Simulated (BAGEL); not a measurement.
# HF/STO-3G (density fitting with qzvpp-jkfit) run of CH2BF3O (SMILES OC(F)B(F)F)

What is the vertical singlet–triplet gap of CH2BF3O at HF/STO-3G (density fitting with qzvpp-jkfit)? 

The results are computed with BAGEL 1.2.2.

2 further runs of the same task are left out: 1 that didn't finish, 1 set aside as unsound or not needed.

## (1) The molecule

The species is CH2BF3O (8 atoms), meant as a singlet with charge 0. SMILES: `OC(F)B(F)F`. The shape is that of a PBE0-D4/def2-TZVP optimisation. This is one conformer, not always the lowest.

Bond lengths: O1–C2 1.380 Å, C2–F3 1.386 Å, C2–B4 1.595 Å, B4–F5 1.314 Å, B4–F6 1.309 Å, O1–H7 0.962 Å, C2–H8 1.100 Å. Angles: O1–C2–F3 110.6°, O1–C2–B4 107.3°, F3–C2–B4 110.4°, C2–B4–F5 119.4°, C2–B4–F6 122.0°, F5–B4–F6 118.6°, O1–C2–H8 111.6°, F3–C2–H8 105.5°, B4–C2–H8 111.5°, C2–O1–H7 109.7°.

## (2) A single-point energy at HF/STO-3G (density fitting with qzvpp-jkfit)

The input, input.json:

```json
{ "bagel": [

{
  "title": "molecule",
  "basis": "sto-3g",
  "df_basis": "qzvpp-jkfit",
  "angstrom": true,
  "geometry": [
    { "atom": "O", "xyz": [      -0.197300,      -1.323900,       0.466200 ] },
    { "atom": "C", "xyz": [       0.446500,      -0.164100,       0.086400 ] },
    { "atom": "F", "xyz": [       1.166700,       0.362800,       1.146700 ] },
    { "atom": "B", "xyz": [      -0.673500,       0.866000,      -0.392200 ] },
    { "atom": "F", "xyz": [      -1.258000,       0.689100,      -1.556000 ] },
    { "atom": "F", "xyz": [      -1.023000,       1.898300,       0.333000 ] },
    { "atom": "H", "xyz": [       0.445400,      -2.033100,       0.566400 ] },
    { "atom": "H", "xyz": [       1.185400,      -0.352200,      -0.706200 ] }
  ]
},

{ "title": "hf" },

{ "title": "print", "file": "orbitals.molden", "orbitals": true }

]}
```

Started as:

```console
BAGEL_NUM_THREADS=1 BAGEL input.json > input.out
```

Output:

```text
* using 1 threads per process

  ===============================================================
  ===============================================================

  *** Geometry ***

  { "atom" : "O", "xyz" : [     -0.372843,     -2.501808,      0.880990 ] },
  { "atom" : "C", "xyz" : [      0.843763,     -0.310104,      0.163272 ] },
  { "atom" : "F", "xyz" : [      2.204743,      0.685593,      2.166949 ] },
  { "atom" : "B", "xyz" : [     -1.272731,      1.636503,     -0.741151 ] },
  { "atom" : "F", "xyz" : [     -2.377275,      1.302210,     -2.940414 ] },
  { "atom" : "F", "xyz" : [     -1.933190,      3.587267,      0.629279 ] },
  { "atom" : "H", "xyz" : [      0.841684,     -3.842002,      1.070341 ] },
  { "atom" : "H", "xyz" : [      2.240081,     -0.665562,     -1.334525 ] },

  Number of auxiliary basis functions:      494

  Since a DF basis is specified, we compute 2- and 3-index integrals:
    o Being stored without compression. Storage requirement is 0.004 GB

  Number of basis functions:       32
  Number of electrons      :       48

    * METHOD: MOLECULE                             0.15

  *** RHF ***

  === Nuclear Repulsion ===
   236.2151493908

      * DIIS with orbital gradients will be used.

  === RHF iteration (sto-3g) ===
      0       -430.81312021          0.02460095           0.02
      1       -430.98796625          0.00708130           0.02
      2       -431.00214055          0.00122811           0.02
      3       -431.00302782          0.00014876           0.02
      4       -431.00304324          0.00003353           0.02
      5       -431.00304389          0.00000787           0.02
      6       -431.00304392          0.00000245           0.02
      7       -431.00304393          0.00000072           0.02
      8       -431.00304393          0.00000017           0.02
      9       -431.00304393          0.00000006           0.02
     10       -431.00304393          0.00000002           0.02
     11       -431.00304393          0.00000001           0.02
    * SCF iteration converged.

    * Permanent dipole moment:
           (   -0.382819,     0.282658,     0.368863) a.u.

    * METHOD: HF                                   0.29

    * METHOD: PRINT                                0.00

  ===============================================================
```

It took 0.6 s on 1 thread of Arm Neoverse V2, shared host; peak memory 0.081 GiB.

## (3) The triplet at the same level

input.json: that of step 2 with these lines changed.

```diff
@@ -6,3 +6,3 @@
   "df_basis": "qzvpp-jkfit",
-  "angstrom": true,
+  "angstrom": "true",
   "geometry": [
@@ -19,5 +19,13 @@
 
-{ "title": "hf" },
+{
+  "title": "uhf",
+  "charge": 0,
+  "nopen": 2
+},
 
-{ "title": "print", "file": "orbitals.molden", "orbitals": true }
+{
+  "title": "print",
+  "file": "orbitals.molden",
+  "orbitals": "true"
+}
```

Started as:

```console
BAGEL_NUM_THREADS=1 BAGEL input.json > input.out
```

Output:

```text
* using 1 threads per process

  ===============================================================
  ===============================================================

  *** Geometry ***

  { "atom" : "O", "xyz" : [     -0.372843,     -2.501808,      0.880990 ] },
  { "atom" : "C", "xyz" : [      0.843763,     -0.310104,      0.163272 ] },
  { "atom" : "F", "xyz" : [      2.204743,      0.685593,      2.166949 ] },
  { "atom" : "B", "xyz" : [     -1.272731,      1.636503,     -0.741151 ] },
  { "atom" : "F", "xyz" : [     -2.377275,      1.302210,     -2.940414 ] },
  { "atom" : "F", "xyz" : [     -1.933190,      3.587267,      0.629279 ] },
  { "atom" : "H", "xyz" : [      0.841684,     -3.842002,      1.070341 ] },
  { "atom" : "H", "xyz" : [      2.240081,     -0.665562,     -1.334525 ] },

  Number of auxiliary basis functions:      494

  Since a DF basis is specified, we compute 2- and 3-index integrals:
    o Being stored without compression. Storage requirement is 0.004 GB

  Number of basis functions:       32
  Number of electrons      :       48

    * METHOD: MOLECULE                             0.15

  *** Open-shell HF ***

  === Nuclear Repulsion ===
   236.2151493908

      * DIIS with orbital gradients will be used.

  === UHF iteration (sto-3g) ===
      0       -430.50053656          0.04629729           0.04
      1       -430.67044381          0.01767489           0.04
      2       -430.69565274          0.00712248           0.04
      3       -430.70127403          0.00232343           0.04
      4       -430.70526773          0.00143574           0.04
      5       -430.70724052          0.00072843           0.04
      6       -430.70776425          0.00040110           0.04
      7       -430.70788085          0.00025032           0.04
      8       -430.70793701          0.00015386           0.04
      9       -430.70796078          0.00010181           0.04
     10       -430.70797344          0.00006384           0.04
     11       -430.70797806          0.00004697           0.04
     12       -430.70798049          0.00003870           0.04
     13       -430.70798366          0.00002963           0.04
     14       -430.70798557          0.00002034           0.04
     15       -430.70798679          0.00001182           0.04
     16       -430.70798713          0.00000615           0.04
     17       -430.70798718          0.00000389           0.04
     18       -430.70798721          0.00000198           0.04
     19       -430.70798721          0.00000085           0.04
     20       -430.70798721          0.00000036           0.04
     21       -430.70798721          0.00000025           0.04
     22       -430.70798721          0.00000015           0.04
     23       -430.70798721          0.00000009           0.04
     24       -430.70798721          0.00000006           0.04
     25       -430.70798721          0.00000003           0.04
     26       -430.70798721          0.00000002           0.04
     27       -430.70798721          0.00000001           0.04
    * SCF iteration converged.

    * S^2 (UHF) is 2.0125

    * Permanent dipole moment:
           (   -1.106738,     0.916221,     0.027792) a.u.

    * METHOD: UHF                                  1.13

    * METHOD: PRINT                                0.00

  ===============================================================
```

It took 1.4 s on 1 thread of Arm Neoverse V2, shared host; peak memory 0.081 GiB.

## (4) What came out

Level: HF/STO-3G (density fitting with qzvpp-jkfit).

| quantity | value |
| --- | --- |
| singlet: total energy | -431.00304 Eh |
| singlet: dipole moment | 1.53 D |
| singlet: HOMO energy | -9.82 eV |
| singlet: LUMO energy | 7.93 eV |
| singlet: HOMO–LUMO gap | 17.74 eV |
| triplet: total energy | -430.70799 Eh |
| triplet: dipole moment | 3.65 D |
| triplet: ⟨S²⟩ | 2.013 |
| vertical energy of the triplet above the singlet | 8.029 eV |

At this shape the triplet lies 8.03 eV (775 kJ/mol) above the singlet. In a minimal basis such a difference can be off by several eV, whatever the method.
